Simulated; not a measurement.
# ThAs (PtS type): from the first guess to the electronic structure, part 2 of 3

What volume does ThAs (PtS type) take, and is it a metal or an insulator at this level? The pressure is brought towards zero step by step, and the electronic structure follows. This structure was made by substitution into a known type, so it needn't be the compound's stable form.

DFT PBEsol, scalar-relativistic, plane waves, PAW.

## Step 5: Volume 35.594 Å³/atom, shape and atoms relaxed (PBEsol, 4×4×4 mesh)

File input.yaml:

```yaml
crystal:
  lattice:
    - [4.3747915067, 0.0, 0.0]
    - [0.0, 4.3747915067, 0.0]
    - [0.0, 0.0, 7.4392085153]
  atoms:
    - { symbol: Th, position: [0.0, 0.5, 0.0] }
    - { symbol: Th, position: [0.5, 0.0, 0.5] }
    - { symbol: As, position: [0.0, 0.0, 0.25] }
    - { symbol: As, position: [0.0, 0.0, 0.75] }
basis:
  ecutwfc: 420
  ecutrho_ratio: 4
kpoints:
  mp_grid: { grid: [4, 4, 4] }
hamiltonian:
  xc: pbesol
scf:
  occupations: { method: gaussian, width: 0.05 }
output:
  forces: true
  stress: true
  eigenvalues: true
relax:
  f_tol: 0.04
  max_steps: 40
  cell: { stress_tol: 0.4, fix: [volume] }
```

The log of the run:

```text
Warning: RAYON_NUM_THREADS=4 ignored (pool sized by the plan → 4); use --threads N
Engine: dft, aarch64-unknown-linux-gnu
Pseudopotentials: kind: paw
Pseudopotential: Th, paw, valence charge 12, recommended cutoff 420 eV (normal), Th.paw
Pseudopotential: As, paw, valence charge 15, recommended cutoff 420 eV (normal), As.paw
Functional definition: PBEsol
  exchange = pbesol_x
  correlation = pbesol_c
Crystal: 4 atoms, lattice volume = 142.378 Å³
Basis set: ecut = 420 eV, 2809 PW (Γ), exchange–correlation on 60×60×100 points (8 copies of the dense FFT grid, shifted against one another)
Bands: 33, of which v1, the nominal top of the filled ones, is band 27 counted from 1 (26 counted from 0)
Symmetry: 16 space group operations
Space group: P42/mmc (ITA 131), of the structure as read, at distance tolerance 5.2e-5 Å
k-points: 18 of 64
Non-local potential: Th, projectors of the file, l = 0: 3, l = 1: 2, l = 2: 2, l = 3: 3
Non-local potential: As, projectors of the file, l = 0: 2, l = 1: 2, l = 2: 3, l = 3: 1
PAW form: soft (Blöchl's): semilocal exchange-correlation on the pseudo side does not see the compensation charge
PAW frozen core: Th, regenerated for the run's functional, and the local potential with it (the file was generated under x = pbe(κ = 0.804, μ = 0.2195149727645171), c = pbe(β = 0.06672455060314922))
PAW frozen core: As, regenerated for the run's functional, and the local potential with it (the file was generated under x = pbe(κ = 0.804, μ = 0.2195149727645171), c = pbe(β = 0.06672455060314922))
PAW one-centre angular grid: Th, 590 points (default); XC on 64 Gauss nodes
PAW one-centre angular grid: As, 590 points (default); XC on 64 Gauss nodes
Initial density: superposition of atomic densities (neutral atoms: chi_scale 0, normalization atom), corrected by the library's trained network
Initial wavefunctions: pseudopotential atomic-orbital guess
Functional: x = pbesol(κ = 0.804, μ = 0.12345679012345678), c = pbesol(β = 0.046)
SCF iter   1: F=—  HF=-35739.725000 eV  |F-HF|=—  |Δ(HF+E_count)|=         —  Δρ=3.49e-3  dr2=1.41e-2  ethr=1.77e-3  ⟨swp⟩=6.6  Hψ=2493  notcnv=0
preconditioner: auto → Kerker (q_TF=auto, 2.321 Å⁻¹)  [metal: Δε(μ)=0.047 eV  Ē_g=4.967 eV  σ=0.050 eV  W_gap=0.49  n_scr=36 (ndim 8)  ℏωp=13.2 eV  f_vac=0.008  D(μ)=9.15/eV (n_scr^D=108)]
SCF iter   2: F=—  HF=-35739.723414 eV  |F-HF|=—  |Δ(HF+E_count)|=   1.59e-3  Δρ=2.05e-3  dr2=5.68e-3  ethr=2.62e-5  ⟨swp⟩=3.3  Hψ=1392  notcnv=0  defer=21
preconditioner: auto → Resta (q_TF=auto, 2.321 Å⁻¹)  ε∞=8.0  [insulator: Δε(μ)=0.049 eV  Ē_g=4.980 eV  σ=0.050 eV  W_gap=0.50  n_scr=36 (ndim 8)  ℏωp=13.2 eV  f_vac=0.006  D(μ)=9.13/eV (n_scr^D=108)  ε∞_Penn≈8.0]
SCF iter   3: F=—  HF=-35739.723594 eV  |F-HF|=—  |Δ(HF+E_count)|=   1.80e-4  Δρ=5.60e-4  dr2=6.05e-4  ethr=1.05e-5  ⟨swp⟩=2.2  Hψ=822  notcnv=0  defer=21
SCF iter   4: F=—  HF=-35739.723511 eV  |F-HF|=—  |Δ(HF+E_count)|=   8.28e-5  Δρ=1.85e-4  dr2=4.86e-5  ethr=1.12e-6  ⟨swp⟩=2.0  Hψ=1022  notcnv=0  defer=21
SCF iter   5: F=—  HF=-35739.723519 eV  |F-HF|=—  |Δ(HF+E_count)|=   8.14e-6  Δρ=6.55e-5  dr2=7.38e-6  ethr=8.99e-8  ⟨swp⟩=2.2  Hψ=1011  notcnv=0  defer=21
SCF iter   6: F=—  HF=-35739.723521 eV  |F-HF|=—  |Δ(HF+E_count)|=   1.46e-6  Δρ=2.22e-5  dr2=6.18e-7  ethr=1.37e-8  ⟨swp⟩=2.0  Hψ=1023  notcnv=0  defer=21
SCF iter   7: F=-35739.723521 eV  HF=-35739.723521 eV  |F-HF|=6.24e-9  |Δ(HF+E_count)|=   2.79e-7  Δρ=3.66e-6  dr2=1.96e-8  ethr=1.85e-10  ⟨swp⟩=13.1  Hψ=2912  notcnv=0
SCF 1 converged in 7 iterations: F = -35739.723521 eV  dr2 = 1.96e-8
relax step   1: F+E_penalty+E_count = -35739.72352086 eV  Δ(F+E_penalty+E_count) = +0.000e0 eV  max|allowed force component| = 4.770e-18 eV/Å  Δτ_max = 0.0000 Å  P = -1.512 GPa  Ω = 142.378 Å³  fix = [volume]  reactions: volume -1.512 GPa  (7 SCF iters, dr2 threshold 1.00e-7 eV, accepted)
[... 11 lines left out ...]
relax step   2: F+E_penalty+E_count = -35739.72637349 eV  Δ(F+E_penalty+E_count) = -2.853e-3 eV  max|allowed force component| = 2.602e-18 eV/Å  Δτ_max = 0.0000 Å  P = -1.671 GPa  Ω = 142.378 Å³  energy of the carried Pulay correction = -7.761e-7 eV  fix = [volume]  reactions: volume -1.671 GPa  (5 SCF iters, dr2 threshold 4.00e-7 eV, accepted)
[... 9 lines left out ...]
relax step   3: F+E_penalty+E_count = -35739.72636200 eV  Δ(F+E_penalty+E_count) = +1.150e-5 eV  max|allowed force component| = 4.337e-18 eV/Å  Δτ_max = 0.0000 Å  P = -1.671 GPa  Ω = 142.378 Å³  fix = [volume]  reactions: volume -1.671 GPa  stress off target by 2.16e-2 GPa on what of the cell is left free  SCF on the basis re-selected at this cell (its energy is not comparable with the rows above)  (4 SCF iters)
basis re-selected at this cell: Δ(F+E_penalty+E_count) = +1.150e-5 eV, ΔP = +0.000 GPa vs the last step (what re-selecting the basis moved, of the pressure what is left beyond the Pulay correction that the steps carried, after the strain that the cell walked since its last selection, with what the two solves' SCF thresholds leave and, on support functions, any second-order correction that the steps lacked; it is no measure of the basis error at this ecutwfc). The dense FFT grid was sized anew with the basis: this SCF ran on 30×30×54 points, the steps before it on 30×30×50, so part of this shift can come from that change (see relax.cell in the input reference). This SCF's stress stands 2.16e-2 GPa from its target on what of the cell is left free (relax.cell.stress_tol is 4.00e-1 GPa) and its largest allowed force component is 4.34e-18 eV/Å (relax.f_tol is 4.00e-2 eV/Å): within both
SCF converged after 4 iterations
Free energy (F): -35739.726362 eV
Harris-Foulkes:  -35739.726362 eV  (|F-HF|=9.82e-10)
Internal energy: -35739.713974 eV  (E = F + TS)
E sigma→0 (E₀):  -35739.720168 eV
Entropy (-TS):   -0.012388 eV (-3.097 meV/atom)
Fermi energy:    9.536633 eV
--- Per-component energies (eV) ---
  E_band       = -634.104618
  E_kinetic    = 654.908703
  E_local      = -5496.017217  (includes V_loc(G=0)·N_el)
  E_nonlocal   = -1015.230604
  E_hartree    = 2682.915740
  E_xc         = -926.478076
  E_vxc        = -510.309504  (∫ρ·V_xc dr)
  E_paw        = -27334.286933  (= ΣΔE_a)
  E_vpaw       = 366.710954  (= ΣTr[D̂ρ^β])
  E_aug_tail   = 0.000014  (compensation charges beyond the density's cutoff)
  E_ewald      = -4307.733116
  E_core_change = 2.207515  (= ΣΔE_core)
  E_smearing   = -0.012388  (= −TS)
  E_closure    = 0.000000  (closes the sum)
  Σ components = -35739.726362   (vs F -35739.726362, Δ=0.00e0)
--- Forces (eV/Å), atoms counted from 1 ---
  atom   1  Th     0.00000000     0.00000000    -0.00000000
  atom   2  Th     0.00000000     0.00000000     0.00000000
  atom   3  As     0.00000000     0.00000000     0.00000000
  atom   4  As    -0.00000000     0.00000000    -0.00000000
  max |Σ_I F_I| component: 1.15e-28 eV/Å
--- Stress (GPa, compression-positive) ---
       -1.659944       0.000000      -0.000000
        0.000000      -1.659944      -0.000000
       -0.000000      -0.000000      -1.692381
  P = ⅓ Tr σ = -1.6708 GPa (-16.708 kbar)
--- Band table (eV; the first three rows and the last of 18) ---
  k-point 0: bands = ["-30.6961", "-30.6908", "-25.3583", "-25.3552", "-25.3490", "-25.3489", "-25.3476", "-25.3476", "-25.3456", "-25.3456", "-25.3307", "-25.3275", "-8.9511", "-8.5715", "-8.5425", "-8.5425", "-8.4549", "-8.4549", "-1.6030", "0.1621", "4.7304", "6.6891", "6.6891", "7.6562", "8.2733", "8.2733", "8.4362", "8.7033", "9.7249", "10.4521", "10.8715", "11.0156", "11.0345"]
[... 3 lines left out ...]
--- Relaxed structure (2 steps of the walk, 2 accepted, 1 SCFs on fresh bases) ---
  F+E_penalty+E_count = -35739.72636200 eV   max|allowed force component| = 4.337e-18 eV/Å   (the final SCF, on the basis selected at the relaxed cell)
  cell:  # Å, volume = 142.3775 Å³
    - [4.350727526670597, -1.613555947442136e-34, 0.0]
    - [-1.613555947442136e-34, 4.350727526670597, 0.0]
    - [0.0, 0.0, 7.521728984644871]
  atoms:
    - { symbol: Th, position: [-2.1186239031434505e-34, 0.49999999999999994, 0.0] }
    - { symbol: Th, position: [0.49999999999999994, -1.6508757686832078e-35, 0.5000000000000001] }
    - { symbol: As, position: [4.12718942170802e-35, -5.502919228944028e-36, 0.25000000000000006] }
    - { symbol: As, position: [1.9260217301304094e-35, -5.502919228944028e-36, 0.7500000000000001] }
```

Wall time 5.6 s (4 threads of an Arm CPU, shared host); peak memory 0.54 GiB.

How the relaxation went:

| step | energy from step 1 (meV/atom) | largest force component (eV/Å) | pressure (GPa) | volume (Å³/atom) |
| --- | --- | --- | --- | --- |
| 1 | 0.0 | 0.000 | -1.51 | 35.594 |
| 2 | -0.7 | 0.000 | -1.67 | 35.594 |
| 3 | -0.7 | 0.000 | -1.67 | 35.594 |

Step 1 is the start. Step 3 repeats the geometry before it on a plane-wave basis chosen anew for the final cell, which leaves the energy as it was. The run keeps the 16 symmetry operations that it found, so it can't reach a distortion that breaks them.

In short: volume 35.594 Å³/atom, pressure -1.67 GPa, no gap.

## Step 6: Next volume: 34.555 Å³/atom, shape and atoms relaxed (PBEsol, 4×4×4 mesh)

input.yaml, as its differences from that of step 5:

```diff
@@ -2,5 +2,5 @@
   lattice:
-    - [4.3747915067, 0.0, 0.0]
-    - [0.0, 4.3747915067, 0.0]
-    - [0.0, 0.0, 7.4392085153]
+    - [4.3079747617, 0.0, 0.0]
+    - [0.0, 4.3079747617, 0.0]
+    - [0.0, 0.0, 7.4478161253]
   atoms:
@@ -24,4 +24,4 @@
 relax:
-  f_tol: 0.04
+  f_tol: 0.01
   max_steps: 40
-  cell: { stress_tol: 0.4, fix: [volume] }
+  cell: { stress_tol: 0.1, fix: [volume] }
```

The log of the run, cut to the lines that bear on the results:

```text
Warning: RAYON_NUM_THREADS=4 ignored (pool sized by the plan → 4); use --threads N
[...]
[... 4 set-up lines as earlier in the session ...]
[...]
Crystal: 4 atoms, lattice volume = 138.221 Å³
[...]
  F+E_penalty+E_count = -35739.74922701 eV   max|allowed force component| = 8.674e-19 eV/Å   (the final SCF, on the basis selected at the relaxed cell)
  cell:  # Å, volume = 138.2214 Å³
    - [4.291280266409401, -1.6046804209133066e-34, 0.0]
    - [-1.6046804209133066e-34, 4.291280266409401, 0.0]
    - [0.0, 0.0, 7.50587776681183]
  atoms:
    - { symbol: Th, position: [0.0, 0.49999999999999994, 0.0] }
    - { symbol: Th, position: [0.49999999999999994, 0.0, 0.5] }
    - { symbol: As, position: [0.0, 0.0, 0.25] }
    - { symbol: As, position: [0.0, 0.0, 0.75] }
```

Wall time 5.7 s (4 threads of an Arm CPU, shared host); peak memory 0.54 GiB.

Step by step:

```csv
step,energy from step 1 (meV/atom),largest force component (eV/Å),pressure (GPa),volume (Å³/atom)
1,0.0,0.000,0.07,34.555
2,-0.4,0.000,-0.06,34.555
3,-0.4,0.000,-0.06,34.555
```

Step 1 is the start. Step 3 repeats the geometry before it on a plane-wave basis chosen anew for the final cell, which leaves the energy as it was.

Read off: volume 34.555 Å³/atom, pressure -0.06 GPa, no gap.

## Step 7: The same volume on a finer mesh, shape and atoms relaxed

input.yaml, as its differences from that of step 6:

```diff
@@ -2,5 +2,5 @@
   lattice:
-    - [4.3079747617, 0.0, 0.0]
-    - [0.0, 4.3079747617, 0.0]
-    - [0.0, 0.0, 7.4478161253]
+    - [4.2912802664, 0.0, 0.0]
+    - [0.0, 4.2912802664, 0.0]
+    - [0.0, 0.0, 7.5058777668]
   atoms:
@@ -14,3 +14,3 @@
 kpoints:
-  mp_grid: { grid: [4, 4, 4] }
+  mp_grid: { grid: [8, 8, 4] }
 hamiltonian:
```

The log of the run, cut to the lines that bear on the results:

```text
Warning: RAYON_NUM_THREADS=4 ignored (pool sized by the plan → 4); use --threads N
[...]
[... 4 set-up lines as earlier in the session ...]
[...]
Crystal: 4 atoms, lattice volume = 138.221 Å³
[...]
  F+E_penalty+E_count = -35739.94719895 eV   max|allowed force component| = 2.168e-18 eV/Å   (the final SCF, on the basis selected at the relaxed cell)
  cell:  # Å, volume = 138.2214 Å³
    - [4.260046144817375, 0.0, 0.0]
    - [0.0, 4.260046144817375, 0.0]
    - [0.0, 0.0, 7.616345555733204]
  atoms:
    - { symbol: Th, position: [8.765640296402618e-37, 0.5, 0.0] }
    - { symbol: Th, position: [0.5, 0.0, 0.4999999999999999] }
    - { symbol: As, position: [2.98031770077689e-36, 0.0, 0.24999999999999994] }
    - { symbol: As, position: [3.681568924489099e-36, 0.0, 0.7499999999999998] }
```

Wall time 13 s (4 threads of an Arm CPU, shared host); peak memory 0.61 GiB.

How the relaxation went:

```
step  energy from step 1 (meV/atom)  largest force component (eV/Å)  pressure (GPa)  volume (Å³/atom)
   1                            0.0                           0.000           -0.22            34.555
   2                           -1.4                           0.000           -0.50            34.555
   3                           -1.4                           0.000           -0.50            34.555
```

Step 1 is the start. Step 3 repeats the geometry before it on a plane-wave basis chosen anew for the final cell, which leaves the energy as it was. The run keeps the 16 symmetry operations that it found, so it can't reach a distortion that breaks them.

This gives: volume 34.555 Å³/atom, pressure -0.50 GPa, metallic.

## Step 8: Next volume: 34.417 Å³/atom, shape and atoms relaxed

input.yaml, as its differences from that of step 7:

```diff
@@ -2,5 +2,5 @@
   lattice:
-    - [4.2912802664, 0.0, 0.0]
-    - [0.0, 4.2912802664, 0.0]
-    - [0.0, 0.0, 7.5058777668]
+    - [4.254358493, 0.0, 0.0]
+    - [0.0, 4.254358493, 0.0]
+    - [0.0, 0.0, 7.606176858]
   atoms:
```

The log of the run, cut to the lines that bear on the results:

```text
Warning: RAYON_NUM_THREADS=4 ignored (pool sized by the plan → 4); use --threads N
[...]
[... 4 set-up lines as earlier in the session ...]
[...]
Crystal: 4 atoms, lattice volume = 137.669 Å³
[...]
  cell:  # Å, volume = 137.6685 Å³
    - [4.248776163731581, 3.9670686453180405e-35, 0.0]
    - [3.9670686453180405e-35, 4.248776163731581, 0.0]
    - [0.0, 0.0, 7.626177006554463]
  atoms:
    - { symbol: Th, position: [4.4208567858356253e-38, 0.49999999999999994, 0.0] }
    - { symbol: Th, position: [0.49999999999999994, -4.420856785835759e-38, 0.5] }
    - { symbol: As, position: [-1.3262570357506966e-37, -4.420856785835655e-38, 0.25] }
    - { symbol: As, position: [4.420856785835655e-38, 1.3262570357506966e-37, 0.75] }
```

Wall time 13 s (4 threads of an Arm CPU, shared host); peak memory 0.61 GiB.

The steps of the relaxation:

```
step  energy from step 1 (meV/atom)  largest force component (eV/Å)  pressure (GPa)  volume (Å³/atom)
   1                            0.0                           0.000           -0.25            34.417
   2                           -0.1                           0.000           -0.30            34.417
   3                           -0.1                           0.000           -0.30            34.417
```

Step 1 is the start. Step 3 repeats the geometry before it on a plane-wave basis chosen anew for the final cell, which leaves the energy as it was. The run keeps the 16 symmetry operations that it found, so it can't reach a distortion that breaks them.

This gives: volume 34.417 Å³/atom, pressure -0.30 GPa, a metal on this mesh.

## Step 9: Stepping to 34.212 Å³/atom, shape and atoms relaxed

input.yaml, as its differences from that of step 8:

```diff
@@ -2,5 +2,5 @@
   lattice:
-    - [4.254358493, 0.0, 0.0]
-    - [0.0, 4.254358493, 0.0]
-    - [0.0, 0.0, 7.606176858]
+    - [4.2403147258, 0.0, 0.0]
+    - [0.0, 4.2403147258, 0.0]
+    - [0.0, 0.0, 7.6109894748]
   atoms:
```

The log of the run, cut to the lines that bear on the results:

```text
Warning: RAYON_NUM_THREADS=4 ignored (pool sized by the plan → 4); use --threads N
[...]
[... 4 set-up lines as earlier in the session ...]
[...]
Crystal: 4 atoms, lattice volume = 136.848 Å³
[...]
    - [1.980931640782247e-35, 4.233712851442591, 7.923726563128988e-35]
    - [3.5555968939186464e-34, 1.4222387575674585e-34, 7.634744497583371]
  atoms:
    - { symbol: Th, position: [-1.5258114845956912e-35, 0.49999999999999994, -3.410189352132582e-36] }
    - { symbol: Th, position: [0.49999999999999994, 4.329046537690101e-35, 0.5] }
    - { symbol: As, position: [2.022587316789637e-35, -1.6322634486372513e-35, 0.25] }
    - { symbol: As, position: [3.5483988013852115e-37, -1.0645196404155995e-35, 0.7500000000000001] }
```

Run time: 13 s. Hardware: 4 threads of an Arm CPU, shared host; peak memory 0.6 GiB.

Relaxation path:

```csv
step,energy from step 1 (meV/atom),largest force component (eV/Å),pressure (GPa),volume (Å³/atom)
1,0.0,0.000,0.08,34.212
2,-0.1,0.000,0.01,34.212
3,-0.1,0.000,0.01,34.212
```

Step 1 is the start. Step 3 repeats the geometry before it on a plane-wave basis chosen anew for the final cell, which leaves the energy as it was. The run keeps the 16 symmetry operations that it found, so it can't reach a distortion that breaks them.

In short: volume 34.212 Å³/atom, pressure 0.01 GPa, no gap.

## Step 10: The volume search in one table

| step | level | mesh | relaxed | volume (Å³/atom) | pressure (GPa) |
| --- | --- | --- | --- | --- | --- |
| 2 | PBEsol | 4×4×4 | nothing | 38.899 | -4.61 |
| 3 | PBEsol | 4×4×4 | shape, atoms | 38.899 | -5.52 |
| 4 | PBEsol | 4×4×4 | shape, atoms | 37.468 | -4.09 |
| 5 | PBEsol | 4×4×4 | shape, atoms | 35.594 | -1.67 |
| 6 | PBEsol | 4×4×4 | shape, atoms | 34.555 | -0.06 |
| 7 | PBEsol | 8×8×4 | shape, atoms | 34.555 | -0.50 |
| 8 | PBEsol | 8×8×4 | shape, atoms | 34.417 | -0.30 |
| 9 | PBEsol | 8×8×4 | shape, atoms | 34.212 | 0.01 |

How the cell compares, before and after:

| cell as typed | before | after | change |
| --- | --- | --- | --- |
| a (Å) | 5.000 | 4.234 | -15.3 % |
| b (Å) | 5.000 | 4.234 | -15.3 % |
| c (Å) | 6.225 | 7.635 | +22.7 % |
| volume (Å³/atom) | 38.899 | 34.212 | -12.1 % |
| shortest distance (Å) | 2.945 | 2.850 | -3.2 % |
| space group | P4_2/mmc | P4_2/mmc | same |

[end of part 2 of 3]
